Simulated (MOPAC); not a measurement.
# AlBSiH5Br (SMILES [SiH3][AlH][BH]Br): PM3 (COSMO dmso)

Aim: the energy difference between two shapes of AlBSiH5Br at PM3 (COSMO dmso), from 2 runs. 

The results are computed with MOPAC 23.2.5.

6 further runs of the same task are left out: 3 that didn't finish, 3 set aside as unsound or not needed.

### Step 1. The system as given

AlBSiH5Br: 9 atoms, total charge 0, spin state singlet. As SMILES, `[SiH3][AlH][BH]Br`. Geometry: a GFN2-xTB relaxation, a rough one for these elements and not checked as a minimum. This is one conformer, not always the lowest.

Bond lengths: Si1–Al2 2.431 Å, Al2–B3 2.110 Å, B3–Br4 1.894 Å, Si1–H5 1.483 Å, Si1–H6 1.483 Å, Si1–H7 1.483 Å, Al2–H8 1.577 Å, B3–H9 1.178 Å. Some angles: Si1–Al2–B3 123.9°, Al2–B3–Br4 98.7°, Si1–Al2–H8 120.3°, B3–Al2–H8 115.8°, Al2–Si1–H5 110.4°, Al2–Si1–H6 115.3°, Al2–Si1–H7 115.8°, Al2–B3–H9 147.4°, Br4–B3–H9 113.9°, H5–Si1–H6 104.9°.

### Step 2. A single-point energy at PM3 (COSMO dmso)

Contents of mol.xyz:

```xyz
9
AlBBrH5Si, PM3
Si    -0.468000     0.700870    -1.490050
Al    -0.093460    -1.014720     0.191070
B      0.713100    -0.632960     2.103260
Br     0.993460     1.231930     1.930340
H     -1.065650     0.106960    -2.710260
H     -1.402610     1.782760    -1.094760
H      0.742310     1.413870    -1.965930
H     -0.454410    -2.519730    -0.112950
H      1.035260    -1.068970     3.149270
```

Contents of input.mop:

```
EPS=46.8 1SCF PM3 AUX(PRECISION=6) T=10M THREADS=1
AlBBrH5Si, PM3

Si   0.000000  1    0.000000  1    0.000000  1     0   0   0
Al   2.430986  1    0.000000  1    0.000000  1     1   0   0
B    2.110154  1  123.909019  1    0.000000  1     2   1   0
Br   1.893758  1   98.742867  1  358.773054  1     3   2   1
H    1.482844  1  110.395486  1  180.981151  1     1   2   3
H    1.483319  1  115.310135  1  299.646385  1     1   2   3
H    1.483132  1  115.812413  1   61.974507  1     1   2   3
H    1.577266  1  120.320416  1  180.110645  1     2   1   3
H    1.178146  1  147.364265  1  178.847410  1     3   2   1
```

Command:

```bash
$ obabel mol.xyz -omopin -xk "EPS=46.8 1SCF PM3 AUX(PRECISION=6) T=10M THREADS=1" -O input.mop
$ mopac input.mop
```

input.out:

```text
MOPAC v23.2.5
PM3 CALCULATION RESULTS
[...]
           Empirical Formula: H5 Si Al B Br  =     9 atoms
      MOLECULAR POINT GROUP   :   Cs
[...]
     SCF FIELD WAS ACHIEVED
[...]
          FINAL HEAT OF FORMATION =        106.09856 KCAL/MOL =     443.91639 KJ/MOL
          VAN DER WAALS AREA      =        153.41 SQUARE ANGSTROMS
          DIELECTRIC ENERGY       =         -0.45916 EV
          COSMO AREA              =        153.41 SQUARE ANGSTROMS
          COSMO VOLUME            =        153.43 CUBIC ANGSTROMS
          IONIZATION POTENTIAL    =          9.394992 EV
          HOMO LUMO ENERGIES (EV) =         -9.395 -2.498
          NO. OF FILLED LEVELS    =         11
          MOLECULAR WEIGHT        =        150.8205         POINT GROUP:  Cs
[...]
                             CARTESIAN COORDINATES
   1   Si        0.000000000     0.000000000     0.000000000
   2   Al        2.430986000     0.000000000     0.000000000
   3    B        3.608189757     1.751268460     0.000000000
   4   Br        2.215717551     3.034130177    -0.040079126
   5    H       -0.516768470    -1.389679911     0.023799644
   6    H       -0.634145245     0.663285487     1.165395825
   7    H       -0.645794444     0.627340216    -1.178589971
   8    H        3.227245463    -1.361518266    -0.002629258
   9    H        4.688880346     2.220280725     0.012780544
           Empirical Formula: H5 Si Al B Br  =     9 atoms
      MOLECULAR POINT GROUP   :   Cs
[...]
              NET ATOMIC CHARGES AND DIPOLE CONTRIBUTIONS
  ATOM NO.   TYPE          CHARGE      No. of ELECS.   s-Pop       p-Pop
    1         Si           0.337283        3.6627     0.98292     2.67980
    2         Al           0.580874        2.4191     0.45031     1.96882
    3          B          -0.038154        3.0382     1.34178     1.69638
    4         Br          -0.350290        7.3503     1.83412     5.51617
    5          H          -0.139538        1.1395     1.13954
    6          H          -0.111964        1.1120     1.11196
    7          H          -0.110857        1.1109     1.11086
    8          H          -0.136836        1.1368     1.13684
    9          H          -0.030518        1.0305     1.03052
 DIPOLE           X         Y         Z       TOTAL
 POINT-CHG.     0.616    -4.616     0.052     4.657
 HYBRID        -0.056     1.761    -0.000     1.762
 SUM            0.560    -2.855     0.052     2.910
[...]
 * JOB ENDED NORMALLY *
[...]
```

Wall time 0.04 s (1 thread of Arm Neoverse N1, shared host).

### Step 3. The distorted shape at the same level

Contents of mol.xyz:

```xyz
9
job AlBBrH5Si
Si    -0.453802     0.722251    -1.484118
Al    -0.099027    -1.009574     0.178475
B      0.701778    -0.623783     2.095159
Br     0.968683     1.244509     1.933441
H     -1.032396     0.144395    -2.681888
H     -1.407909     1.829426    -1.084609
H      0.757044     1.410553    -1.962299
H     -0.481436    -2.550489    -0.116398
H      1.024853    -1.080648     3.127024
```

Contents of job.mop:

```
EPS=46.8 1SCF PM3 AUX(PRECISION=9) THREADS=1
job AlBBrH5Si

Si   0.000000  1    0.000000  1    0.000000  1     0   0   0
Al   2.426788  1    0.000000  1    0.000000  1     1   0   0
B    2.112771  1  123.135345  1    0.000000  1     2   1   0
Br   1.894177  1   98.978287  1  359.382882  1     3   2   1
H    1.450290  1  109.864471  1  180.882355  1     1   2   3
H    1.515178  1  115.650463  1  299.400970  1     1   2   3
H    1.472605  1  115.836977  1   63.129104  1     1   2   3
H    1.614808  1  121.416125  1  179.403996  1     2   1   3
H    1.173818  1  146.174111  1  180.101344  1     3   2   1
```

Command:

```bash
$ obabel mol.xyz -omopin -xk "EPS=46.8 1SCF PM3 AUX(PRECISION=9) THREADS=1" -O job.mop
$ mopac job.mop
```

job.out:

```text
MOPAC v23.2.5
PM3 CALCULATION RESULTS
[...]
           Empirical Formula: H5 Si Al B Br  =     9 atoms
      MOLECULAR POINT GROUP   :   Cs
[...]
     SCF FIELD WAS ACHIEVED
[...]
          FINAL HEAT OF FORMATION =        107.35847 KCAL/MOL =     449.18784 KJ/MOL
          VAN DER WAALS AREA      =        153.83 SQUARE ANGSTROMS
          DIELECTRIC ENERGY       =         -0.45684 EV
          COSMO AREA              =        153.83 SQUARE ANGSTROMS
          COSMO VOLUME            =        153.64 CUBIC ANGSTROMS
          IONIZATION POTENTIAL    =          9.395960 EV
          HOMO LUMO ENERGIES (EV) =         -9.396 -2.505
          NO. OF FILLED LEVELS    =         11
          MOLECULAR WEIGHT        =        150.8205         POINT GROUP:  Cs
[...]
                             CARTESIAN COORDINATES
   1   Si        0.000000000     0.000000000     0.000000000
   2   Al        2.426788000     0.000000000     0.000000000
   3    B        3.581667999     1.769195717     0.000000000
   4   Br        2.176627482     3.039377428    -0.020151330
   5    H       -0.492803341    -1.363834577     0.021004713
   6    H       -0.655890050     0.670525780     1.189944449
   7    H       -0.641779001     0.599056490    -1.182292909
   8    H        3.268506395    -1.378009264     0.014334889
   9    H        4.661861744     2.228574466    -0.001155778
           Empirical Formula: H5 Si Al B Br  =     9 atoms
      MOLECULAR POINT GROUP   :   Cs
[...]
              NET ATOMIC CHARGES AND DIPOLE CONTRIBUTIONS
  ATOM NO.   TYPE          CHARGE      No. of ELECS.   s-Pop       p-Pop
    1         Si           0.331307        3.6687     0.98328     2.68542
    2         Al           0.581276        2.4187     0.44883     1.96990
    3          B          -0.039558        3.0396     1.33794     1.70162
    4         Br          -0.346890        7.3469     1.83479     5.51210
    5          H          -0.147912        1.1479     1.14791
    6          H          -0.103093        1.1031     1.10309
    7          H          -0.112525        1.1125     1.11252
    8          H          -0.132760        1.1328     1.13276
    9          H          -0.029845        1.0298     1.02984
 DIPOLE           X         Y         Z       TOTAL
 POINT-CHG.     0.738    -4.528     0.059     4.588
 HYBRID        -0.104     1.704    -0.047     1.708
 SUM            0.634    -2.824     0.013     2.894
[...]
 * JOB ENDED NORMALLY *
[...]
```

It took 0.04 s on 1 thread of Arm Neoverse N1, shared host.

### Step 4. What came out

Level: PM3 (COSMO dmso).

```
                              quantity           value
            first shape: dipole moment          2.91 D
              first shape: HOMO energy        -9.39 eV
              first shape: LUMO energy        -2.50 eV
            first shape: HOMO–LUMO gap         6.90 eV
        first shape: heat of formation  106.1 kcal/mol
        distorted shape: dipole moment          2.89 D
          distorted shape: HOMO energy        -9.40 eV
          distorted shape: LUMO energy        -2.50 eV
        distorted shape: HOMO–LUMO gap         6.89 eV
    distorted shape: heat of formation  107.4 kcal/mol
energy change with the atoms displaced        0.055 eV
```

In words: With the atoms displaced the energy rises by 0.05 eV (1.3 kcal/mol). The first shape isn't relaxed at this level, so the change isn't measured from a minimum.
